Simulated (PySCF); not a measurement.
**C₂H₇OPSi: NMR shifts at several levels of theory**

Aim: compute the NMR shifts of C₂H₇OPSi (`C=C[Si@@H](O)P`) at several levels, and see how far they spread and what each costs.

Programs: PySCF 2.14.0, with density-fitted response routines of our own. Each step states its level of theory. These are calculated values for one molecule in the gas phase, unless marked as measured. Atoms count from 0, in the outputs and in this text.

## (1) The starting structure

12 atoms, charge 0, multiplicity 1; geometry from: GFN2-xTB. The atoms were then displaced at random by about 0.01 Å, so the start is not that level's minimum.

Bonds of the start (Å): C0–C1 1.32, C1–Si2 1.87, Si2–O3 1.63, Si2–P4 2.27, C0–H5 1.05, C0–H6 1.10, C1–H7 1.09, Si2–H8 1.49, O3–H9 0.95, P4–H10 1.39, P4–H11 1.39.

## (2) Geometry optimisation at PBE0-D3(BJ)/def2-SVP

The job: settings as JSON, then the geometry in Å.

```
{"job": {"xc": "PBE0", "basis": "def2-SVP", "d3": "d3bj", "grid": 1, "shake": 0.01, "kind": "geom"}, "charge": 0, "multiplicity": 1}
C     -2.170110    -0.287860    -0.259760
C     -1.110110     0.482490    -0.370690
Si     0.540370     0.057270     0.404740
O      0.651790    -1.454190     0.999480
P      2.086270     0.270050    -1.240690
H     -2.189080    -1.174840     0.300430
H     -3.120070    -0.003050    -0.728070
H     -1.146740     1.406650    -0.952080
H      0.811810     0.828490     1.652320
H      0.604540    -2.224310     0.443820
H      3.155300     0.429530    -0.366250
H      1.925700     1.641490    -1.362730
```

Command:

```bash
$ OMP_NUM_THREADS=1 python probes_run.py task.json out
```

The driver reads the jobs from task.json and runs them one after another.

Output:

```text
step   0  E = -785.77174297  max force = 0.030912
step   1  E = -785.77790702  max force = 0.006766
step   2  E = -785.77849564  max force = 0.003493
step   3  E = -785.77864950  max force = 0.001684
step   4  E = -785.77869659  max force = 0.000576
step   5  E = -785.77872981  max force = 0.000410
step   6  E = -785.77877666  max force = 0.001270
step   7  E = -785.77881994  max force = 0.001475
step   8  E = -785.77884415  max force = 0.000902
step   9  E = -785.77885866  max force = 0.000287
optimisation converged
```

It took 80 s on 1 thread of Arm Neoverse N1, shared host; peak memory 0.46 GiB.

Along the way:

```
step  energy from step 0 (eV)  largest force component (eV/Å)
   0                   0.0000                          1.5896
   1                  -0.1677                          0.3479
   2                  -0.1837                          0.1796
   3                  -0.1879                          0.0866
   4                  -0.1892                          0.0296
   5                  -0.1901                          0.0211
   6                  -0.1914                          0.0653
   7                  -0.1926                          0.0758
   8                  -0.1932                          0.0464
   9                  -0.1936                          0.0148
```

Distances of close pairs at the start and the end, largest changes first:

```
  bond  before (Å)  after (Å)  change (Å)
 C0–H5       1.049      1.096      +0.047
P4–H11       1.386      1.429      +0.043
Si2–O3       1.628      1.671      +0.042
P4–H10       1.390      1.428      +0.038
 C0–C1       1.315      1.338      +0.023
 O3–H9       0.951      0.962      +0.011
C1–Si2       1.872      1.867      -0.006
 C1–H7       1.092      1.098      +0.006
```

The final coordinates are the input of the step that follows.

```
                         at the end point                value
  point group (found at 0.08 Å tolerance)                   C1
rotational constants (GHz, main isotopes)  4.551, 1.923, 1.538
                        dipole moment (D)                 1.05
```

## (3) NMR shieldings: HF/pcSseg-2

The job: settings as JSON, then the geometry in Å.

```
{"job": {"kind": "nmr", "xc": "HF", "basis": "pcSseg-2", "pop": false}, "charge": 0, "multiplicity": 1}
C     -1.972883    -0.279715    -0.195948
C     -0.937686     0.567254    -0.242244
Si     0.684462     0.160343     0.586653
O      0.627254    -1.372035     1.249337
P      2.290600     0.235311    -1.013545
H     -1.901787    -1.229081     0.347169
H     -2.930902    -0.065613    -0.682897
H     -1.055140     1.511670    -0.790439
H      0.963158     1.074215     1.729064
H      0.657329    -2.098876     0.619546
H      3.343587     0.596062    -0.118888
H      1.987514     1.587846    -1.362439
```

Level: GIAO HF/pcSseg-2 NMR shielding, non-relativistic, gas phase.

Output:

```text
final grid: 95080 points
cycle   1  E = -784.3696597608  dE =  3.579e-01  |g| = 5.874e-01  |ddm| = 2.422e+00
cycle   2  E = -784.4429345281  dE = -7.327e-02  |g| = 3.370e-01  |ddm| = 5.571e-01
cycle   3  E = -784.4635676272  dE = -2.063e-02  |g| = 7.191e-02  |ddm| = 2.075e-01
cycle   4  E = -784.4655163251  dE = -1.949e-03  |g| = 1.431e-02  |ddm| = 1.044e-01
cycle   5  E = -784.4656255734  dE = -1.092e-04  |g| = 4.180e-03  |ddm| = 2.584e-02
cycle   6  E = -784.4656380788  dE = -1.251e-05  |g| = 1.635e-03  |ddm| = 1.162e-02
cycle   7  E = -784.4656397689  dE = -1.690e-06  |g| = 5.331e-04  |ddm| = 4.447e-03
cycle   8  E = -784.4656399591  dE = -1.902e-07  |g| = 1.469e-04  |ddm| = 1.592e-03
cycle   9  E = -784.4656399726  dE = -1.350e-08  |g| = 3.618e-05  |ddm| = 4.589e-04
cycle  10  E = -784.4656399737  dE = -1.120e-09  |g| = 9.382e-06  |ddm| = 1.305e-04
cycle  11  E = -784.4656399738  dE = -6.844e-11  |g| = 2.291e-06  |ddm| = 3.254e-05
converged SCF energy = -784.4656399738

GIAO shielding tensors (ppm)
atom      isotropic    diamagn.    paramagn.     s11        s22        s33       span
  0 C       44.149     250.302    -206.154   -104.717     59.650    177.513    282.229
  1 C       46.705     258.614    -211.910    -90.884     54.501    176.497    267.381
  2 Si     392.612     874.744    -482.132    353.092    383.920    440.824     87.732
  3 O      310.225     387.044     -76.820    279.470    306.360    344.845     65.374
  4 P      586.044     965.350    -379.306    542.607    582.809    632.715     90.108
  5 H       25.330      32.299      -6.970     21.430     23.875     30.684      9.254
  6 H       25.237      29.464      -4.228     21.775     24.363     29.573      7.798
  7 H       25.527      32.504      -6.976     22.851     25.214     28.517      5.665
  8 H       26.523      29.565      -3.042     23.449     24.950     31.170      7.721
  9 H       30.531      32.747      -2.216     22.963     25.194     43.436     20.473
 10 H       29.728      29.503       0.225     25.156     26.830     37.197     12.042
 11 H       30.238      30.919      -0.682     25.370     27.794     37.549     12.180
```

Wall time 43 s (1 thread of Arm Neoverse N1, shared host); peak memory 1.1 GiB.

The references, computed at this level on geometries of the same kind, shield at (ppm): 1H TMS 31.68, 13C TMS 191.5, 29Si TMS 383.0, 17O H2O 326.3, 31P H3PO4 344.0. Their shielding less the atom's gives the shift. The references are single molecules in the gas phase, so shifts against H2O, NH3, PH3, H3PO4 or CFCl3 are not on the usual liquid scales and can be off by tens of ppm. Atoms listed in one row are averaged.

```
   atoms                              environment  σ (ppm)  δ (ppm)
      C0                     terminal =CH2 carbon     44.1    147.3
      C1                                alkene CH     46.7    144.8
      H6       hydrogen on a terminal =CH2 carbon    25.24     6.45
      H5       hydrogen on a terminal =CH2 carbon    25.33     6.35
      H7                 hydrogen on an alkene CH    25.53     6.15
      H8  hydrogen on a silicon bonded to C, O, P    26.52     5.16
H10, H11    hydrogen on a phosphorus bonded to Si    29.98     1.70
      H9       hydrogen on an oxygen bonded to Si    30.53     1.15
     Si2             silicon bonded to C, O, P, H    392.6     -9.7
      O3                   oxygen bonded to Si, H    310.2     16.1
      P4             phosphorus bonded to Si, 2 H    586.0   -242.1
```

## (4) Nuclear shieldings: LDA/pcSseg-2

Same as in step 3 but for these lines:

```diff
@@ -1,2 +1,2 @@
-{"job": {"kind": "nmr", "xc": "HF", "basis": "pcSseg-2", "pop": false}, "charge": 0, "multiplicity": 1}
+{"job": {"kind": "nmr", "xc": "LDA", "basis": "pcSseg-2", "pop": false}, "charge": 0, "multiplicity": 1}
 C     -1.972883    -0.279715    -0.195948
```

With the program's defaults for keys left out, this is: GIAO LDA/pcSseg-2 NMR shielding, non-relativistic, gas phase.

Output:

```text
coarse grid: 10848 points
cycle   1  E = -782.7525539164  dE =  2.869e-01  |g| = 9.447e-01  |ddm| = 2.587e+00
cycle   2  E = -781.9972862741  dE =  7.553e-01  |g| = 2.101e+00  |ddm| = 2.882e+00
cycle   3  E = -782.9025435572  dE = -9.053e-01  |g| = 2.936e-01  |ddm| = 2.589e+00
cycle   4  E = -782.9192953370  dE = -1.675e-02  |g| = 1.397e-01  |ddm| = 3.475e-01
cycle   5  E = -782.9230467516  dE = -3.751e-03  |g| = 6.669e-02  |ddm| = 1.311e-01
cycle   6  E = -782.9240477453  dE = -1.001e-03  |g| = 2.660e-02  |ddm| = 5.646e-02
cycle   7  E = -782.9242325532  dE = -1.848e-04  |g| = 7.046e-03  |ddm| = 2.709e-02
cycle   8  E = -782.9242456142  dE = -1.306e-05  |g| = 1.223e-03  |ddm| = 8.285e-03
cycle   9  E = -782.9242458804  dE = -2.663e-07  |g| = 4.958e-04  |ddm| = 1.885e-03
final grid: 95080 points
cycle  10  E = -782.9187990895  dE = -6.403e-05  |g| = 5.346e-03  |ddm| = 4.308e-02
cycle  11  E = -782.9187863499  dE =  1.274e-05  |g| = 9.512e-03  |ddm| = 8.988e-03
cycle  12  E = -782.9188041246  dE = -1.777e-05  |g| = 1.491e-03  |ddm| = 6.817e-03
cycle  13  E = -782.9188044714  dE = -3.468e-07  |g| = 5.849e-04  |ddm| = 1.464e-03
cycle  14  E = -782.9188045551  dE = -8.368e-08  |g| = 1.467e-04  |ddm| = 5.177e-04
cycle  15  E = -782.9188045595  dE = -4.435e-09  |g| = 6.200e-05  |ddm| = 1.236e-04
cycle  16  E = -782.9188045606  dE = -1.062e-09  |g| = 1.097e-05  |ddm| = 5.733e-05
cycle  17  E = -782.9188045606  dE = -3.388e-11  |g| = 2.341e-06  |ddm| = 1.358e-05
converged SCF energy = -782.9188045606

GIAO shielding tensors (ppm)
atom      isotropic    diamagn.    paramagn.     s11        s22        s33       span
  0 C       29.127     251.305    -222.179    -96.935     15.305    169.011    265.945
  1 C       21.624     259.021    -237.397    -99.734     11.177    153.429    253.163
  2 Si     301.807     878.744    -576.938    238.273    287.114    380.033    141.760
  3 O      288.209     384.714     -96.504    252.979    287.992    323.656     70.678
  4 P      549.570     967.502    -417.932    492.818    571.421    584.470     91.652
  5 H       24.352      31.164      -6.812     20.303     23.597     29.157      8.854
  6 H       24.160      29.363      -5.203     21.269     24.008     27.203      5.934
  7 H       24.056      31.729      -7.673     20.630     24.288     27.248      6.618
  8 H       24.367      28.497      -4.130     21.352     23.229     28.518      7.165
  9 H       30.144      32.053      -1.909     23.373     25.404     41.655     18.282
 10 H       28.483      28.142       0.342     24.107     25.714     35.629     11.523
 11 H       29.037      29.224      -0.187     24.348     26.469     36.293     11.945
```

It took 71 s on 1 thread of Arm Neoverse N1, shared host; peak memory 0.92 GiB.

Key values: δ C1 158.7, C0 151.2, Si2 1.3, O3 46.2, H7 6.72, H6 6.61 ppm.

## (5) Shielding tensors: PBE/pcSseg-2

Same as in step 4 but for these lines:

```diff
@@ -1,2 +1,2 @@
-{"job": {"kind": "nmr", "xc": "LDA", "basis": "pcSseg-2", "pop": false}, "charge": 0, "multiplicity": 1}
+{"job": {"kind": "nmr", "xc": "PBE", "basis": "pcSseg-2", "pop": false}, "charge": 0, "multiplicity": 1}
 C     -1.972883    -0.279715    -0.195948
```

Method: GIAO PBE/pcSseg-2 NMR shielding, non-relativistic, gas phase.

Output:

```text
coarse grid: 10848 points
cycle   1  E = -785.9493595756  dE =  2.943e-01  |g| = 9.265e-01  |ddm| = 2.499e+00
cycle   2  E = -785.2312227552  dE =  7.181e-01  |g| = 2.047e+00  |ddm| = 2.853e+00
cycle   3  E = -786.0960658578  dE = -8.648e-01  |g| = 2.736e-01  |ddm| = 2.566e+00
cycle   4  E = -786.1107122251  dE = -1.465e-02  |g| = 1.347e-01  |ddm| = 3.332e-01
cycle   5  E = -786.1142162056  dE = -3.504e-03  |g| = 6.570e-02  |ddm| = 1.260e-01
cycle   6  E = -786.1152345204  dE = -1.018e-03  |g| = 2.324e-02  |ddm| = 5.319e-02
cycle   7  E = -786.1153794865  dE = -1.450e-04  |g| = 6.151e-03  |ddm| = 2.495e-02
cycle   8  E = -786.1153894136  dE = -9.927e-06  |g| = 9.428e-04  |ddm| = 7.068e-03
final grid: 95080 points
cycle   9  E = -786.1229885202  dE = -9.635e-05  |g| = 1.056e-02  |ddm| = 4.970e-02
cycle  10  E = -786.1229295950  dE =  5.893e-05  |g| = 1.907e-02  |ddm| = 2.091e-02
cycle  11  E = -786.1230130343  dE = -8.344e-05  |g| = 2.666e-03  |ddm| = 1.445e-02
cycle  12  E = -786.1230142337  dE = -1.199e-06  |g| = 8.195e-04  |ddm| = 2.152e-03
cycle  13  E = -786.1230143798  dE = -1.461e-07  |g| = 3.367e-04  |ddm| = 8.181e-04
cycle  14  E = -786.1230144094  dE = -2.964e-08  |g| = 9.835e-05  |ddm| = 2.693e-04
cycle  15  E = -786.1230144117  dE = -2.285e-09  |g| = 2.117e-05  |ddm| = 9.895e-05
cycle  16  E = -786.1230144118  dE = -1.296e-10  |g| = 5.403e-06  |ddm| = 3.438e-05
converged SCF energy = -786.1230144118

GIAO shielding tensors (ppm)
atom      isotropic    diamagn.    paramagn.     s11        s22        s33       span
  0 C       34.512     251.598    -217.086    -89.580     27.227    165.888    255.468
  1 C       28.854     258.466    -229.612    -89.974     22.266    154.270    244.244
  2 Si     326.473     878.584    -552.112    268.072    312.763    398.582    130.510
  3 O      287.748     384.567     -96.820    253.428    287.680    322.135     68.708
  4 P      556.395     967.369    -410.974    504.395    572.880    591.909     87.514
  5 H       24.860      31.892      -7.032     20.937     24.045     29.598      8.661
  6 H       24.673      29.435      -4.762     21.684     24.502     27.832      6.148
  7 H       24.646      31.999      -7.353     21.377     24.847     27.714      6.337
  8 H       25.055      29.197      -4.142     22.087     23.859     29.221      7.134
  9 H       30.729      32.681      -1.952     24.040     26.127     42.020     17.980
 10 H       29.068      28.741       0.327     24.753     26.379     36.071     11.318
 11 H       29.574      29.956      -0.382     24.939     27.156     36.627     11.688
```

It took 82 s on 1 thread of Arm Neoverse N1, shared host; peak memory 0.93 GiB.

Key values: δ C1 150.5, C0 144.9, Si2 -3.0, O3 40.1, H7 6.53, H6 6.51 ppm.

## (6) NMR shieldings: BLYP/pcSseg-2

Same as in step 5 but for these lines:

```diff
@@ -1,2 +1,2 @@
-{"job": {"kind": "nmr", "xc": "PBE", "basis": "pcSseg-2", "pop": false}, "charge": 0, "multiplicity": 1}
+{"job": {"kind": "nmr", "xc": "BLYP", "basis": "pcSseg-2", "pop": false}, "charge": 0, "multiplicity": 1}
 C     -1.972883    -0.279715    -0.195948
```

With the program's defaults for keys left out, this is: GIAO BLYP/pcSseg-2 NMR shielding, non-relativistic, gas phase.

Output:

```text
coarse grid: 10848 points
cycle   1  E = -786.3702520593  dE =  3.048e-01  |g| = 9.936e-01  |ddm| = 2.481e+00
cycle   2  E = -785.4956116357  dE =  8.746e-01  |g| = 2.236e+00  |ddm| = 3.232e+00
cycle   3  E = -786.5352476444  dE = -1.040e+00  |g| = 2.997e-01  |ddm| = 2.948e+00
cycle   4  E = -786.5521226660  dE = -1.688e-02  |g| = 1.571e-01  |ddm| = 3.745e-01
cycle   5  E = -786.5570344885  dE = -4.912e-03  |g| = 7.198e-02  |ddm| = 1.431e-01
cycle   6  E = -786.5582531531  dE = -1.219e-03  |g| = 2.598e-02  |ddm| = 5.945e-02
cycle   7  E = -786.5584330615  dE = -1.799e-04  |g| = 6.843e-03  |ddm| = 2.767e-02
cycle   8  E = -786.5584453128  dE = -1.225e-05  |g| = 1.110e-03  |ddm| = 7.833e-03
cycle   9  E = -786.5584455232  dE = -2.103e-07  |g| = 4.881e-04  |ddm| = 1.890e-03
final grid: 95080 points
cycle  10  E = -786.5672876890  dE = -8.021e-05  |g| = 6.861e-03  |ddm| = 4.687e-02
cycle  11  E = -786.5672704188  dE =  1.727e-05  |g| = 1.017e-02  |ddm| = 1.296e-02
cycle  12  E = -786.5672988957  dE = -2.848e-05  |g| = 1.003e-03  |ddm| = 9.012e-03
cycle  13  E = -786.5672991174  dE = -2.218e-07  |g| = 3.944e-04  |ddm| = 1.357e-03
cycle  14  E = -786.5672991433  dE = -2.585e-08  |g| = 2.225e-04  |ddm| = 3.898e-04
cycle  15  E = -786.5672991564  dE = -1.309e-08  |g| = 5.200e-05  |ddm| = 1.899e-04
cycle  16  E = -786.5672991570  dE = -5.923e-10  |g| = 2.548e-05  |ddm| = 5.247e-05
converged SCF energy = -786.5672991570

GIAO shielding tensors (ppm)
atom      isotropic    diamagn.    paramagn.     s11        s22        s33       span
  0 C       31.800     250.399    -218.599    -93.028     27.421    161.007    254.035
  1 C       24.303     257.454    -233.151    -96.423     19.334    149.997    246.420
  2 Si     315.650     877.867    -562.217    257.578    304.631    384.740    127.162
  3 O      284.613     384.207     -99.594    250.242    284.821    318.775     68.533
  4 P      531.733     967.096    -435.364    481.621    548.323    565.253     83.632
  5 H       25.166      31.992      -6.826     21.330     24.337     29.830      8.500
  6 H       24.990      29.906      -4.916     22.036     24.776     28.157      6.121
  7 H       24.968      32.370      -7.403     21.630     25.234     28.040      6.410
  8 H       25.380      29.321      -3.941     22.422     24.179     29.538      7.116
  9 H       30.953      32.940      -1.987     24.420     26.429     42.010     17.590
 10 H       29.363      28.990       0.373     25.181     26.817     36.091     10.910
 11 H       29.842      30.207      -0.365     25.354     27.618     36.554     11.200
```

Run time: 81 s. Hardware: 1 thread of Arm Neoverse N1, shared host; peak memory 0.93 GiB.

Key values: δ C1 150.7, C0 143.2, Si2 -6.0, O3 40.6, H7 6.41, H6 6.39 ppm.

## (7) Nuclear shieldings: BP86/pcSseg-2

Same as in step 6 but for these lines:

```diff
@@ -1,2 +1,2 @@
-{"job": {"kind": "nmr", "xc": "BLYP", "basis": "pcSseg-2", "pop": false}, "charge": 0, "multiplicity": 1}
+{"job": {"kind": "nmr", "xc": "BP86", "basis": "pcSseg-2", "pop": false}, "charge": 0, "multiplicity": 1}
 C     -1.972883    -0.279715    -0.195948
```

Method: GIAO BP86/pcSseg-2 NMR shielding, non-relativistic, gas phase.

Output:

```text
coarse grid: 10848 points
cycle   1  E = -786.5121725642  dE =  2.951e-01  |g| = 9.307e-01  |ddm| = 2.489e+00
cycle   2  E = -785.8154028396  dE =  6.968e-01  |g| = 2.030e+00  |ddm| = 2.632e+00
cycle   3  E = -786.6598582428  dE = -8.445e-01  |g| = 2.698e-01  |ddm| = 2.348e+00
cycle   4  E = -786.6741985636  dE = -1.434e-02  |g| = 1.322e-01  |ddm| = 3.234e-01
cycle   5  E = -786.6775424393  dE = -3.344e-03  |g| = 6.530e-02  |ddm| = 1.228e-01
cycle   6  E = -786.6785601502  dE = -1.018e-03  |g| = 2.218e-02  |ddm| = 5.247e-02
cycle   7  E = -786.6786924359  dE = -1.323e-04  |g| = 6.091e-03  |ddm| = 2.427e-02
cycle   8  E = -786.6787020258  dE = -9.590e-06  |g| = 1.005e-03  |ddm| = 6.946e-03
final grid: 95080 points
cycle   9  E = -786.6886899403  dE = -8.726e-05  |g| = 5.458e-03  |ddm| = 4.574e-02
cycle  10  E = -786.6886784578  dE =  1.148e-05  |g| = 8.526e-03  |ddm| = 9.691e-03
cycle  11  E = -786.6886956502  dE = -1.719e-05  |g| = 1.641e-03  |ddm| = 6.904e-03
cycle  12  E = -786.6886959875  dE = -3.373e-07  |g| = 7.978e-04  |ddm| = 1.357e-03
cycle  13  E = -786.6886961264  dE = -1.389e-07  |g| = 1.731e-04  |ddm| = 6.255e-04
cycle  14  E = -786.6886961326  dE = -6.221e-09  |g| = 9.588e-05  |ddm| = 1.748e-04
cycle  15  E = -786.6886961349  dE = -2.281e-09  |g| = 1.606e-05  |ddm| = 6.861e-05
cycle  16  E = -786.6886961350  dE = -6.798e-11  |g| = 4.301e-06  |ddm| = 2.486e-05
converged SCF energy = -786.6886961350

GIAO shielding tensors (ppm)
atom      isotropic    diamagn.    paramagn.     s11        s22        s33       span
  0 C       34.777     251.531    -216.754    -89.076     28.042    165.365    254.441
  1 C       29.475     258.701    -229.226    -88.888     22.897    154.416    243.304
  2 Si     325.281     878.591    -553.310    266.998    312.267    396.578    129.580
  3 O      287.939     384.606     -96.667    253.978    287.880    321.959     67.981
  4 P      551.614     967.448    -415.834    499.743    566.903    588.195     88.452
  5 H       24.938      31.848      -6.909     21.038     24.119     29.659      8.621
  6 H       24.755      29.514      -4.758     21.776     24.580     27.910      6.135
  7 H       24.752      32.081      -7.329     21.543     24.940     27.772      6.229
  8 H       25.129      29.254      -4.124     22.166     23.915     29.307      7.141
  9 H       30.790      32.632      -1.842     24.104     26.205     42.062     17.958
 10 H       29.134      28.777       0.357     24.842     26.471     36.090     11.247
 11 H       29.637      29.991      -0.354     25.027     27.247     36.637     11.610
```

Wall time 79 s (1 thread of Arm Neoverse N1, shared host); peak memory 0.92 GiB.

In short: δ C1 149.7, C0 144.4, Si2 -3.2, O3 38.1, H7 6.48, H6 6.48 ppm.

[end of part 1 of 2]
